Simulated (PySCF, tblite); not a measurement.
# C₁₂H₂₂CdO₃S (+2): electronic excitations, NMR shifts

Wanted: electronic excitations, NMR shifts for C₁₂H₂₂CdO₃S (+2) (`C1CC[C@H]2OCCSCCOCCO[C@H]2C1.[Cd+2]`).

Computed with tblite 0.8.0 and PySCF 2.14.0 and routines of our own; the level stands in each step. Atoms count from 0.

## (1) The system as given

39 atoms, charge 2, multiplicity 1; geometry from: force field, distance geometry or constructed start.

## (2) Optimising the geometry with GFN2-xTB

The job: settings as JSON, then the geometry in Å.

```
{"job": {"kind": "relax", "xc": "GFN2-xTB", "basis": "xTB"}, "charge": 2, "multiplicity": 1}
C     -3.271600    -0.786000     0.653000
C     -3.768500     0.438400    -0.123900
C     -2.643600     1.455200    -0.380000
C     -1.249300     0.832400    -0.536600
O     -0.602500     0.842400     0.758600
C      0.079400     2.074600     1.024400
C      1.554500     1.994000     0.609800
S      2.555500     1.184300     1.917100
C      3.950000     0.565600     0.904100
C      3.640400    -0.805600     0.309300
O      2.874900    -0.673400    -0.894000
C      2.127300    -1.861200    -1.192600
C      0.718200    -1.772400    -0.588200
O     -0.138900    -1.140300    -1.541200
C     -1.383300    -0.614500    -1.048500
C     -2.145500    -1.521700    -0.060200
Cd     0.947800    -2.517400     1.950800
H     -2.925600    -0.464600     1.641500
H     -4.108400    -1.473600     0.837500
H     -4.580400     0.923400     0.429300
H     -4.189800     0.110300    -1.073400
H     -2.902500     2.001100    -1.300600
H     -2.649100     2.199400     0.436900
H     -0.647700     1.401100    -1.242400
H     -0.401800     2.906300     0.497600
H     -0.027700     2.285900     2.099500
H      1.652700     1.456400    -0.332200
H      1.957400     3.002200     0.489200
H      4.198200     1.304100     0.132300
H      4.801800     0.478500     1.587300
H      3.144400    -1.448100     1.039700
H      4.584000    -1.288800     0.030200
H      2.661700    -2.741300    -0.820700
H      2.076700    -1.936000    -2.279900
H      0.346100    -2.786700    -0.436200
H      0.737200    -1.227800     0.351500
H     -1.994000    -0.555500    -1.962900
H     -2.549100    -2.371600    -0.628900
H     -1.486500    -1.968000     0.690500
```

Command:

```console
$ OMP_NUM_THREADS=1 python large_run.py task.json out
```

The driver reads the jobs from task.json and runs them one after another.

What it wrote:

```text
step      E/eV     max force
  0   -1413.14986    2.767
  1   -1413.38208    0.961
  2   -1413.44906    0.877
  3   -1413.52853    0.834
  4   -1413.60226    0.812
  5   -1413.67743    0.825
  6   -1413.75407    0.872
  7   -1413.84540    0.945
  8   -1413.98381    1.046
  9   -1414.13298    1.108
 10   -1414.28690    1.117
 11   -1414.41727    1.095
 12   -1414.55181    1.078
 13   -1414.70102    0.920
 14   -1414.82560    1.309
 15   -1414.95916    0.711
 16   -1415.05662    0.785
 17   -1415.13140    0.689
 18   -1415.22447    1.061
 19   -1415.33528    0.888
 20   -1415.42318    0.750
 21   -1415.56893    0.541
 22   -1415.61804    0.593
 23   -1415.68169    0.662
 24   -1415.72722    0.659
 25   -1415.77170    0.395
 26   -1415.80116    0.329
 27   -1415.82611    0.353
 28   -1415.85871    0.484
 29   -1415.88891    0.448
 30   -1415.91900    0.376
 31   -1415.94655    0.375
 32   -1415.97728    0.490
 33   -1416.01741    0.564
 34   -1416.06235    0.420
 35   -1416.10766    0.379
 36   -1416.14844    0.443
 37   -1416.18953    0.571
 38   -1416.22423    0.736
 39   -1416.30332    0.603
 40   -1416.37367    0.427
 41   -1416.43804    0.452
 42   -1416.48779    0.508
 43   -1416.53794    0.482
 44   -1416.55531    0.728
 45   -1416.59563    0.320
 46   -1416.61154    0.329
 47   -1416.64351    0.276
 48   -1416.66028    0.318
 49   -1416.68015    0.247
 50   -1416.70008    0.277
 51   -1416.71953    0.229
 52   -1416.73463    0.257
 53   -1416.74837    0.205
 54   -1416.76048    0.200
 55   -1416.77164    0.204
 56   -1416.78165    0.232
 57   -1416.79111    0.209
 58   -1416.79996    0.209
 59   -1416.80878    0.190
 60   -1416.81704    0.179
 61   -1416.82660    0.152
 62   -1416.83616    0.212
 63   -1416.84630    0.213
 64   -1416.85680    0.203
 65   -1416.86764    0.206
 66   -1416.87665    0.197
 67   -1416.88311    0.198
 68   -1416.88724    0.132
 69   -1416.89094    0.122
 70   -1416.89544    0.137
 71   -1416.89994    0.200
 72   -1416.90399    0.179
 73   -1416.90749    0.103
 74   -1416.91091    0.101
 75   -1416.91490    0.142
 76   -1416.91955    0.144
 77   -1416.92457    0.112
 78   -1416.92978    0.122
 79   -1416.93525    0.137
 80   -1416.94094    0.160
 81   -1416.94368    0.130
 82   -1416.94842    0.090
 83   -1416.94996    0.102
 84   -1416.95291    0.076
 85   -1416.95448    0.072
 86   -1416.95630    0.071
 87   -1416.95784    0.090
 88   -1416.95954    0.077
 89   -1416.96118    0.073
 90   -1416.96284    0.073
 91   -1416.96443    0.076
 92   -1416.96615    0.079
 93   -1416.96836    0.110
 94   -1416.97157    0.130
 95   -1416.97606    0.170
 96   -1416.98174    0.191
 97   -1416.98844    0.184
 98   -1416.99620    0.194
 99   -1417.00473    0.186
100   -1417.01369    0.226
101   -1417.02227    0.193
102   -1417.02979    0.190
103   -1417.03187    0.387
104   -1417.04331    0.198
105   -1417.05040    0.146
106   -1417.05798    0.134
107   -1417.06304    0.167
108   -1417.06883    0.137
109   -1417.07471    0.140
110   -1417.08065    0.151
111   -1417.08588    0.160
112   -1417.09161    0.168
113   -1417.09840    0.176
114   -1417.10716    0.166
115   -1417.11343    0.143
116   -1417.12055    0.189
117   -1417.12962    0.269
118   -1417.14302    0.280
119   -1417.15793    0.213
120   -1417.17076    0.191
121   -1417.17719    0.246
122   -1417.18392    0.203
123   -1417.18877    0.158
124   -1417.19666    0.122
125   -1417.19987    0.130
126   -1417.20635    0.137
127   -1417.20994    0.117
128   -1417.21266    0.075
129   -1417.21424    0.067
130   -1417.21568    0.065
131   -1417.21685    0.065
132   -1417.21798    0.081
133   -1417.21913    0.075
134   -1417.22036    0.071
135   -1417.22153    0.063
136   -1417.22260    0.055
137   -1417.22361    0.059
138   -1417.22467    0.061
139   -1417.22577    0.059
140   -1417.22686    0.063
141   -1417.22792    0.068
142   -1417.22895    0.063
143   -1417.22990    0.051
144   -1417.23069    0.046
145   -1417.23136    0.040
146   -1417.23192    0.035
147   -1417.23240    0.035
148   -1417.23281    0.038
149   -1417.23321    0.039
150   -1417.23364    0.038
151   -1417.23407    0.035
152   -1417.23446    0.027
153   -1417.23479    0.034
154   -1417.23509    0.037
155   -1417.23538    0.032
156   -1417.23567    0.035
157   -1417.23597    0.033
158   -1417.23632    0.039
159   -1417.23674    0.039
160   -1417.23718    0.039
161   -1417.23754    0.036
162   -1417.23784    0.038
163   -1417.23812    0.040
164   -1417.23839    0.031
165   -1417.23864    0.024
166   -1417.23884    0.020
167   -1417.23900    0.026
168   -1417.23915    0.028
169   -1417.23930    0.021
170   -1417.23942    0.019
```

Step by step:

```tsv
step	energy from step 0 (eV)	largest force (eV/Å)
0	0.0000	2.7671
1	-0.2322	0.9608
2	-0.2992	0.8771
3	-0.3787	0.8337
4	-0.4524	0.8123
5	-0.5276	0.8253
6	-0.6042	0.8719
7	-0.6955	0.9446
8	-0.8339	1.0457
22	-2.4682	0.5932
36	-2.9986	0.4431
51	-3.5697	0.2299
65	-3.7178	0.2054
79	-3.7854	0.1376
94	-3.8217	0.1306
108	-3.9190	0.1368
122	-4.0341	0.2037
137	-4.0738	0.0592
151	-4.0842	0.0347
166	-4.0890	0.0202
167	-4.0891	0.0252
168	-4.0893	0.0284
169	-4.0894	0.0212
170	-4.0896	0.0192
```

Close pairs (by a distance rule), those that changed most:

```tsv
bond	before (Å)	after (Å)	change (Å)
O13–Cd16	3.908	2.304	-1.604
S7–Cd16	4.036	2.489	-1.546
O4–Cd16	3.888	2.359	-1.529
O10–Cd16	3.900	2.400	-1.499
Cd16–H35	2.065	3.195	+1.129
Cd16–H38	2.796	2.094	-0.702
C12–Cd16	2.656	3.092	+0.436
C15–H38	1.094	1.128	+0.034
```

The final coordinates are the input of the step that follows.

## (3) Infrared spectrum with GFN2-xTB

The job: settings as JSON, then the geometry in Å.

```
{"job": {"kind": "ir", "xc": "GFN2-xTB", "basis": "xTB"}, "charge": 2, "multiplicity": 1}
C     -3.121760    -0.725237     0.870000
C     -3.755603     0.233952    -0.130694
C     -2.810807     1.410992    -0.388998
C     -1.336535     0.982126    -0.416092
O     -0.719310     1.175148     0.886827
C      0.048081     2.358779     1.038733
C      1.510246     2.172951     0.610354
S      2.389762     1.033022     1.766697
C      3.636529     0.228600     0.672084
C      3.618460    -1.303660     0.763109
O      2.382513    -1.880921     0.366938
C      2.198948    -2.019044    -1.051100
C      0.700317    -1.969479    -1.348943
O      0.235960    -0.723689    -0.811204
C     -1.183395    -0.505950    -0.780770
C     -1.903424    -1.414035     0.233340
Cd     0.613276    -0.684046     1.461582
H     -2.826103    -0.159667     1.758101
H     -3.844358    -1.479455     1.179043
H     -4.697433     0.609391     0.264283
H     -3.980525    -0.290998    -1.059180
H     -3.069434     1.895127    -1.329238
H     -2.926066     2.149628     0.405767
H     -0.776562     1.570078    -1.153189
H     -0.393082     3.174350     0.455098
H     -0.002252     2.631816     2.100034
H      1.569624     1.759184    -0.401222
H      2.030769     3.130413     0.648882
H      3.458460     0.572541    -0.347945
H      4.611303     0.590933     1.000867
H      3.785434    -1.628103     1.796598
H      4.431303    -1.697304     0.142180
H      2.613364    -2.980853    -1.371614
H      2.702581    -1.207331    -1.588238
H      0.535777    -1.995231    -2.431576
H      0.194562    -2.821056    -0.875791
H     -1.592241    -0.655860    -1.787582
H     -2.210264    -2.345057    -0.249497
H     -1.175815    -1.690878     1.050130
```

What it wrote:

```text
mode    cm-1     km/mol
  1      43.1      0.97
  2      67.0      0.38
  3      81.6      0.66
  4      92.0      1.57
  5     117.8      3.67
  6     128.1      9.91
  7     137.5      7.49
  8     150.1      1.43
  9     170.6      1.57
 10     197.1      7.41
 11     210.3      6.12
 12     230.5      0.93
 13     234.6     12.05
 14     263.6      1.06
 15     269.0      2.10
 16     276.6      4.65
 17     313.8      6.24
 18     333.0      2.85
 19     350.1      3.57
 20     371.8      4.63
 21     409.8      2.56
 22     449.2     14.61
 23     460.8      3.71
 24     476.9      4.87
 25     498.7      8.23
 26     541.6      0.33
 27     583.5      1.50
 28     646.9      2.14
 29     658.8      5.03
 30     687.0     10.01
 31     792.3      5.35
 32     804.9     11.71
 33     809.4     13.16
 34     850.9      2.46
 35     856.8      5.07
 36     887.9      4.42
 37     913.5      5.82
 38     915.9     18.53
 39     925.0      9.43
 40     943.7      0.74
 41     949.1      4.69
 42     960.5      0.75
 43     967.8      8.54
 44     987.8      6.46
 45    1006.5     38.63
 46    1025.4     36.46
 47    1036.6      7.03
 48    1050.0     25.97
 49    1052.2     91.94
 50    1055.9     87.51
 51    1076.2      6.10
 52    1082.2      5.28
 53    1094.1      3.12
 54    1111.3      9.74
 55    1126.6      2.68
 56    1128.5     10.60
 57    1142.1     24.45
 58    1147.9      4.46
 59    1167.8      5.50
 60    1174.8     13.01
 61    1191.6      5.21
 62    1200.3      4.77
 63    1208.4     10.44
 64    1217.9      6.88
 65    1229.7      2.97
 66    1233.6      9.44
 67    1239.4      4.81
 68    1248.4      3.70
 69    1259.1      8.14
 70    1275.7      0.94
 71    1297.6      1.68
 72    1299.6      1.25
 73    1303.0      0.68
 74    1307.4      3.49
 75    1308.8      7.17
 76    1320.7      1.69
 77    1328.4      1.16
 78    1336.1      9.59
 79    1345.1      1.08
 80    1390.6      6.21
 81    1396.7     20.88
 82    1398.0      7.44
 83    1426.4     21.57
 84    1431.6     23.21
 85    1438.5     15.57
 86    1441.8      4.09
 87    1451.7      9.97
 88    1473.5      8.44
 89    1485.8     14.78
 90    2509.3    513.47
 91    2905.5      1.72
 92    2909.1     11.42
 93    2920.8      4.68
 94    2929.2      1.48
 95    2932.5     11.22
 96    2941.1      0.02
 97    2941.3      2.15
 98    2943.3      1.88
 99    2943.8      1.56
100    2944.4      0.62
101    2948.4      2.97
102    2959.8      9.68
103    2972.0      5.17
104    2981.3      0.75
105    2996.7      0.02
106    3000.8      5.79
107    3002.9     14.65
108    3012.0     19.32
109    3023.1      0.96
110    3025.5      6.20
111    3039.5      3.43
```

The strongest bands and the atoms that carry them (share of the mass-weighted mode):

```tsv
cm⁻¹	km/mol	atoms
1006	38.6	H26 13 %, O4 12 %, C5 11 %
1025	36.5	C14 35 %, O13 20 %
1050	26.0	C5 19 %, O4 11 %, C11 11 %
1052	91.9	C11 16 %, O10 14 %, C5 14 %, O4 11 %
1056	87.5	O13 29 %, C12 29 %
1142	24.4	H29 23 %, H28 19 %, H27 15 %
1432	23.2	H24 46 %, H25 45 %
2509	513.5	H38 93 %
```

## (4) Electronic excitations: TDA PBE0/def2-SVP

The job, as its differences from that of step 3:

```diff
@@ -1,2 +1,2 @@
-{"job": {"kind": "ir", "xc": "GFN2-xTB", "basis": "xTB"}, "charge": 2, "multiplicity": 1}
+{"job": {"kind": "uv", "basis": "def2-SVP", "grid": 1, "kgrid": 0, "vcut": 1.5, "nstates": 6, "ntriplets": 2, "tda": true, "delta": ["ip_vertical"], "pop": true, "xc": "PBE0"}, "charge": 2, "multiplicity": 1}
 C     -3.121760    -0.725237     0.870000
```

With the program's defaults for keys left out, this is: TDA PBE0/def2-SVP, vertical, gas phase, core orbitals frozen in the response, virtual orbitals cut by energy.

What it wrote:

```text
start: PBE on a coarse grid of 131271 points
cycle   1  E = -1256.4585999945  dE = -8.323e+00  |g| = 3.181e+00  |ddm| = 9.536e+00
cycle   2  E = -1163.7821833657  dE =  9.268e+01  |g| = 1.412e+01  |ddm| = 1.218e+02
cycle   3  E = -1258.8608994758  dE = -9.508e+01  |g| = 2.063e+00  |ddm| = 1.215e+02
cycle   4  E = -1259.5007338350  dE = -6.398e-01  |g| = 1.178e+00  |ddm| = 4.417e+00
cycle   5  E = -1259.7958890830  dE = -2.952e-01  |g| = 4.759e-01  |ddm| = 2.103e+00
cycle   6  E = -1259.8326363397  dE = -3.675e-02  |g| = 2.706e-01  |ddm| = 7.464e-01
cycle   7  E = -1259.8477084878  dE = -1.507e-02  |g| = 6.286e-02  |ddm| = 3.282e-01
cycle   8  E = -1259.8483434628  dE = -6.350e-04  |g| = 3.072e-02  |ddm| = 1.060e-01
cycle   9  E = -1259.8485688924  dE = -2.254e-04  |g| = 8.266e-03  |ddm| = 4.406e-02
final grid: 131271 points
cycle  10  E = -1259.9608514064  dE = -1.172e-02  |g| = 5.775e-02  |ddm| = 7.327e-01
cycle  11  E = -1259.9603857656  dE =  4.656e-04  |g| = 7.659e-02  |ddm| = 1.259e-01
cycle  12  E = -1259.9614905776  dE = -1.105e-03  |g| = 1.148e-02  |ddm| = 7.287e-02
cycle  13  E = -1259.9615129006  dE = -2.232e-05  |g| = 2.668e-03  |ddm| = 1.456e-02
cycle  14  E = -1259.9615128974  dE =  3.254e-09  |g| = 1.013e-03  |ddm| = 5.027e-03
cycle  15  E = -1259.9615136787  dE = -7.814e-07  |g| = 1.713e-04  |ddm| = 1.539e-03
cycle  16  E = -1259.9615147520  dE = -1.073e-06  |g| = 7.240e-05  |ddm| = 3.135e-04
converged SCF energy = -1259.9615147520
Vertical ionisation energy (delta-SCF) = 16.7543 eV   <S^2> = 0.753

Static polarisability (au): isotropic 160.605, principal 131.666 157.299 192.851

Singlet excitations
state   eV       nm        f      main configurations
  1   3.8099    325.4   0.00079   H->L 0.93
  2   3.8512    321.9   0.00126   H-1->L 0.94
  3   4.1712    297.2   0.00532   H-2->L 0.88, H-4->L 0.09
  4   4.3388    285.8   0.02071   H-4->L 0.75, H-3->L 0.17
  5   4.3761    283.3   0.05892   H-3->L 0.76, H-4->L 0.15
  6   4.7315    262.0   0.03351   H-5->L 0.95

Triplet excitations (Tamm-Dancoff, eV): 3.5823 3.7217
```

Run time: 2.7 min. Hardware: 1 thread of Arm Neoverse V1, shared host; peak memory 0.74 GiB.

The orbitals next to the gap, with their largest atomic shares:

```tsv
orbital	eV	atoms
HOMO−4	-15.83	O10 50 %, C8 7 %, C11 7 %
HOMO−3	-15.62	S7 54 %, Cd16 11 %, O13 5 %
HOMO−2	-15.52	C1 21 %, H20 16 %, C0 10 %
HOMO−1	-15.27	C2 15 %, C1 14 %, C0 11 %
HOMO	-15.25	O4 22 %, C2 11 %, C3 11 %
LUMO	-10.45	Cd16 69 %, S7 8 %, C15 6 %
LUMO+1	-7.29	S7 35 %, Cd16 19 %, C6 14 %
LUMO+2	-6.46	Cd16 31 %, S7 24 %, C6 14 %
LUMO+3	-6.04	Cd16 23 %, S7 13 %, C8 9 %
```

With each of the 6 states as a Gaussian band of 0.4 eV half-width at 1/e, the curve within the window shown has maxima at 280 nm (ε 4,100) L/(mol cm). Beyond the last state computed it falls off for lack of states. The curve at chosen wavelengths:

```json
{"nm": "246", "ε (L/mol/cm)": "980"}
{"nm": "252", "ε (L/mol/cm)": "1618"}
{"nm": "257", "ε (L/mol/cm)": "2224"}
{"nm": "263", "ε (L/mol/cm)": "2952"}
{"nm": "268", "ε (L/mol/cm)": "3480"}
{"nm": "274", "ε (L/mol/cm)": "3916"}
{"nm": "279", "ε (L/mol/cm)": "4057"}
{"nm": "285", "ε (L/mol/cm)": "3935"}
{"nm": "290", "ε (L/mol/cm)": "3620"}
{"nm": "296", "ε (L/mol/cm)": "3070"}
{"nm": "302", "ε (L/mol/cm)": "2441"}
{"nm": "307", "ε (L/mol/cm)": "1932"}
{"nm": "313", "ε (L/mol/cm)": "1395"}
{"nm": "318", "ε (L/mol/cm)": "1032"}
{"nm": "324", "ε (L/mol/cm)": "698"}
{"nm": "329", "ε (L/mol/cm)": "496"}
{"nm": "335", "ε (L/mol/cm)": "324"}
{"nm": "341", "ε (L/mol/cm)": "211"}
{"nm": "346", "ε (L/mol/cm)": "147"}
{"nm": "352", "ε (L/mol/cm)": "96"}
{"nm": "357", "ε (L/mol/cm)": "67"}
{"nm": "363", "ε (L/mol/cm)": "44"}
{"nm": "368", "ε (L/mol/cm)": "31"}
{"nm": "374", "ε (L/mol/cm)": "20"}
{"nm": "379", "ε (L/mol/cm)": "14"}
{"nm": "385", "ε (L/mol/cm)": "9"}
```

Leading natural transition orbitals of singlet state 5: the hole lies on S7 35 %; Cd16 7 %; the particle on Cd16 55 %; H38 14 %; S7 8 %.

Leading natural transition orbitals of singlet state 1: the hole lies on O4 32 %; C2, C3 about 9 % each; the particle on Cd16 54 %; H38 14 %; S7 9 %.

Further results of this job:

```tsv
property	computed
polarisability (Å³)	23.80
HOMO–LUMO gap (eV)	4.80
−ε(HOMO) (eV)	15.25
```

Orbitals, density, ELF and potential are computed afterwards from the orbital file.

Frontier orbitals at PBE0/def2-SVP, with the share of their density that lies nearest to each atom:

```tsv
orbital	energy (eV)	lies on
HOMO	-15.25	O4 22 %; C2, C3 about 9 % each; C0, C1, C14 about 6 % each
LUMO	-10.45	Cd16 55 %; H38 14 %; S7 9 %
```

ELF in a plane through or near 12 of the atoms.

Ten even steps from ' ' (0.00) to '@' (1.00):
```
                                                        
                                                        
                    ::--                                
                  ==@@@@##  ..****..                    
                  ++@@@@@@  **@@@@**                    
                  ..####==++%%@@@@--  ==++..            
        ..--..      ++++==**==++::  --@@@@**            
        ==++++####  --%%%%..  ..::--++@@%%==            
          ::**@@@@==  ..    ..==::++##====::            
            --####::    ....  ++--++##++%%++--==..      
        ====..        --%%%%++++**++  ==++**++--..      
      ..%%%%::  --==....**::%%--==--  ==@@@@%%..        
        ++--    ++::**++++##====**==  ::@@@@@@..        
            ..**@@--%%++--**..          ::**--          
            ##@@@@@@--++%%@@--    ..                    
            ==@@@@##  ..++##::                          
                --                                      
                                                        
                                                        
                                                        
```
The map spans 14.7 Å across and 12.1 Å up, centred on the molecule. Atoms in the plane (x, y in Å): C2 (3.0, 0.8), C3 (1.5, 0.6), C6 (-1.1, 2.5), C11 (-2.4, -1.9), C12 (-0.9, -2.1), O13 (-0.3, -0.9), C14 (1.1, -0.8), H20 (3.9, -1.1), H24 (0.9, 3.1), H27 (-1.5, 3.5), H28 (-3.3, 1.0), H32 (-3.0, -2.8).

On the surface of density 0.002 e/bohr³ the electrostatic potential runs from 5.29 to 10.31 V.

(Continued in part 2 of 2.)
